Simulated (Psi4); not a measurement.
# BBr2F (dibromofluoroborane) at PBE/cc-pVDZ

What is the vertical ionisation energy of BBr2F (dibromofluoroborane) at PBE/cc-pVDZ? 

The results are computed with Psi4 1.11.

1 further run of the same task is left out (it didn't finish).

## (1) The molecule

The species is BBr2F (4 atoms), meant as a singlet with charge 0. SMILES: `FB(Br)Br`. The coordinates come from a PBE0-D4/def2-TZVP relaxation.

Bond lengths: F1–B2 1.307 Å, B2–Br3 1.901 Å, B2–Br4 1.901 Å. Angles: F1–B2–Br3 119.1°, F1–B2–Br4 119.1°, Br3–B2–Br4 121.7°.

## (2) A single-point energy at PBE/cc-pVDZ

calc.in

```
memory 2200 MB

molecule geom {
  0 1
  F      1.316550     0.465960     0.364370
  B      0.123960     0.043770     0.034160
  Br    -0.483040    -1.629420     0.701450
  Br    -0.957470     1.119690    -1.099980
  units angstrom
  symmetry c1
  no_reorient
  no_com
}

set globals {
  basis                cc-pVDZ
  puream               true
  e_convergence        1e-09
  d_convergence        1e-08
  scf_type             pk
  dft_radial_points    99
  dft_spherical_points 590
}

e, wfn = energy('pbe', return_wfn=True)
```

The run is started by

```bash
psi4 -n 1 calc.in calc.out
```

calc.out:

```text
[...]
  Running in c1 symmetry.
[...]
  Nuclear repulsion =  430.663016420337158
[...]
  Multiplicity = 1
[...]
  Nalpha       = 42
  Nbeta        = 42
[...]
    Number of basis functions: 82
[...]
   @RKS iter   1: -5271.89266180766845   -2.41689e+00   1.09198e-02 DIIS/ADIIS
[...]
   @RKS iter  11: -5272.17727733942138    9.09495e-13   2.03568e-09 DIIS
[...]
    Orbital Energies [Eh]
    ---------------------
    Doubly Occupied:
       1A   -481.045316     2A   -481.045314     3A    -61.856748
       4A    -61.856745     5A    -55.771041     6A    -55.771038
       7A    -55.768987     8A    -55.768985     9A    -55.768189
      10A    -55.768187    11A    -24.318815    12A     -8.443135
      13A     -8.443103    14A     -6.657405    15A     -6.318217
      16A     -6.318214    17A     -6.310559    18A     -6.310556
      19A     -6.307972    20A     -6.307969    21A     -2.517259
      22A     -2.517255    23A     -2.515461    24A     -2.515458
      25A     -2.513605    26A     -2.513590    27A     -2.507849
      28A     -2.507846    29A     -2.507722    30A     -2.507719
      31A     -1.154268    32A     -0.751438    33A     -0.726803
      34A     -0.521587    35A     -0.442876    36A     -0.435238
[...]
  @RKS Final Energy: -5272.17727733942138
   => Energetics <=
    Nuclear Repulsion Energy =            430.6630164203371578
    One-Electron Energy =               -8194.0501109701472160
    Two-Electron Energy =                2687.4523400260695780
    DFT Exchange-Correlation Energy =    -196.2425228156810135
    Empirical Dispersion Energy =           0.0000000000000000
    VV10 Nonlocal Energy =                  0.0000000000000000
    Total Energy =                      -5272.1772773394213800
[...]
 Multipole Moments:
 ------------------------------------------------------------------------------------
     Multipole            Electronic (a.u.)      Nuclear  (a.u.)        Total (a.u.)
 ------------------------------------------------------------------------------------
 L = 1.  Multiply by 2.5417464519 to convert [e a0] to [Debye]
 Dipole X            :         71.6568370          -71.7134057           -0.0565687
 Dipole Y            :         25.3552473          -25.3753558           -0.0201085
 Dipole Z            :         19.8234153          -19.8391386           -0.0157233
 Magnitude           :                                                    0.0620612
[...]
```

Wall time 31 s (1 thread of AMD EPYC 7R43 (Zen 3), shared host); peak memory 0.93 GiB.

## (3) The doublet cation: energy and forces at UPBE/cc-pVDZ

bbr2f.xyz

```xyz
4
BBr2F
F      1.316550     0.465960     0.364370
B      0.123960     0.043770     0.034160
Br    -0.483040    -1.629420     0.701450
Br    -0.957470     1.119690    -1.099980
```

calc.py

```python
import psi4

psi4.set_memory('2200 MB')
psi4.set_num_threads(1)
psi4.set_output_file('run.log', False)

with open('bbr2f.xyz') as f:
    atoms = ''.join(f.readlines()[2:])
m = psi4.geometry('1 2\n' + atoms + 'symmetry c1\nno_reorient\nno_com')

psi4.set_options({
    'reference': 'uks',
    'puream': True,
    'e_convergence': 1e-09,
    'd_convergence': 1e-08,
    'scf_type': 'pk',
    'dft_radial_points': 99,
    'dft_spherical_points': 590,
    'maxiter': 100,
})

energy_value, wavefunction = psi4.gradient("pbe/cc-pVDZ", molecule=m, return_wfn=True)
psi4.oeprop(wavefunction, "WIBERG_LOWDIN_INDICES", "MULLIKEN_CHARGES", "MAYER_INDICES")
print('gradient / Eh bohr^-1')
print(energy_value.np.round(6))
print(f'energy = {wavefunction.energy():.10f} Eh')
for k, v in sorted(psi4.core.scalar_variables().items()):
    print(f'{k:45s} {v:18.10f}')
```

The run is started by

```bash
python calc.py
```

run.log:

```text
[...]
  Running in c1 symmetry.
[...]
  Nuclear repulsion =  430.663016420337158
[...]
  Multiplicity = 2
[...]
  Nalpha       = 42
  Nbeta        = 41
[...]
    Number of basis functions: 82
[...]
   @UKS iter   1: -5271.61718683244999   -2.14141e+00   9.53148e-03 DIIS/ADIIS
[...]
   @UKS iter  13: -5271.79477375178794    2.72848e-12   1.93516e-09 DIIS
[...]
   @S^2 Observed:                7.513940679E-01
[...]
  @UKS Final Energy: -5271.79477375178794
   => Energetics <=
    Nuclear Repulsion Energy =            430.6630164203371578
    One-Electron Energy =               -8172.1578611347749757
    Two-Electron Energy =                2665.5959529329952602
    DFT Exchange-Correlation Energy =    -195.8958819703458971
    Empirical Dispersion Energy =           0.0000000000000000
    VV10 Nonlocal Energy =                  0.0000000000000000
    Total Energy =                      -5271.7947737517879432
[...]
 Multipole Moments:
 ------------------------------------------------------------------------------------
     Multipole            Electronic (a.u.)      Nuclear  (a.u.)        Total (a.u.)
 ------------------------------------------------------------------------------------
 L = 1.  Multiply by 2.5417464519 to convert [e a0] to [Debye]
 Dipole X            :         70.6472826          -71.7134057           -1.0661231
 Dipole Y            :         24.9980260          -25.3753558           -0.3773298
 Dipole Z            :         19.5440702          -19.8391386           -0.2950684
 Magnitude           :                                                    1.1687864
[...]
  -Total Gradient:
     Atom            X                  Y                   Z
    ------   -----------------  -----------------  -----------------
       1       -0.004714661954    -0.001662331735    -0.001293999580
       2       -0.013220995579    -0.004697406363    -0.003678113690
       3        0.008797368434     0.004203103357     0.001818582697
       4        0.009146558928     0.002159647734     0.003155954985
[...]
  Mulliken Charges: (a.u.)
   Center  Symbol    Alpha    Beta     Spin     Total
       1     F     4.47199  4.44419  0.02780  0.08382
       2     B     2.41330  2.46699 -0.05369  0.11971
       3    BR    17.55735 17.04441  0.51293  0.39824
       4    BR    17.55736 17.04441  0.51295  0.39824
   Total alpha = 42.00000, Total beta = 41.00000, Total charge =  1.00000
  Mayer Bond Indices:
  Total Bond Index:
  Irrep: 1 Size: 4 x 4
[...]
```

Standard output:

```text
gradient / Eh bohr^-1
[[-0.004715 -0.001662 -0.001294]
 [-0.013221 -0.004697 -0.003678]
 [ 0.008797  0.004203  0.001819]
 [ 0.009147  0.00216   0.003156]]
energy = -5271.7947737518 Eh
CURRENT ENERGY                                  -5271.7947737518
CURRENT REFERENCE ENERGY                        -5271.7947737518
DD SOLVATION ENERGY                                 0.0000000000
DFT FUNCTIONAL TOTAL ENERGY                     -5271.7947737518
DFT TOTAL ENERGY                                -5271.7947737518
DFT VV10 ENERGY                                     0.0000000000
DFT XC ENERGY                                    -195.8958819703
GRID ELECTRONS ALPHA                               42.0000003102
GRID ELECTRONS BETA                                41.0000003258
GRID ELECTRONS TOTAL                               83.0000006359
NUCLEAR REPULSION ENERGY                          430.6630164203
ONE-ELECTRON ENERGY                             -8172.1578611348
PCM POLARIZATION ENERGY                             0.0000000000
PE ENERGY                                           0.0000000000
SCF ITERATION ENERGY                            -5271.7947737518
SCF ITERATIONS                                     13.0000000000
SCF TOTAL ENERGY                                -5271.7947737518
TWO-ELECTRON ENERGY                              2665.5959529330
XC GRID RADIAL POINTS                              99.0000000000
XC GRID SPHERICAL POINTS                          590.0000000000
XC GRID TOTAL POINTS                           216300.0000000000
```

Run time: 2.2 min. Hardware: 1 thread of AMD EPYC 7R43 (Zen 3), shared host; peak memory 0.93 GiB.

## (4) What came out

At PBE/cc-pVDZ:

| quantity | value |
| --- | --- |
| singlet BBr2F: total energy | -5272.17728 Eh |
| singlet BBr2F: dipole moment | 0.16 D |
| singlet BBr2F: HOMO energy | -7.13 eV |
| singlet BBr2F: LUMO energy | -2.03 eV |
| singlet BBr2F: HOMO–LUMO gap | 5.11 eV |
| doublet cation: total energy | -5271.79477 Eh |
| doublet cation: HOMO energy (highest over α and β) | -14.05 eV |
| doublet cation: LUMO energy (lowest over α and β) | -13.67 eV |
| doublet cation: ⟨S²⟩ | 0.751 |
| doublet cation: largest force on an atom | 0.746 eV/Å |
| vertical ionisation energy (to the doublet cation) | 10.408 eV |

The vertical ionisation energy comes to 10.41 eV (240 kcal/mol). The negative HOMO energy of the first species, 7.13 eV, lies 3.27 eV below that difference.
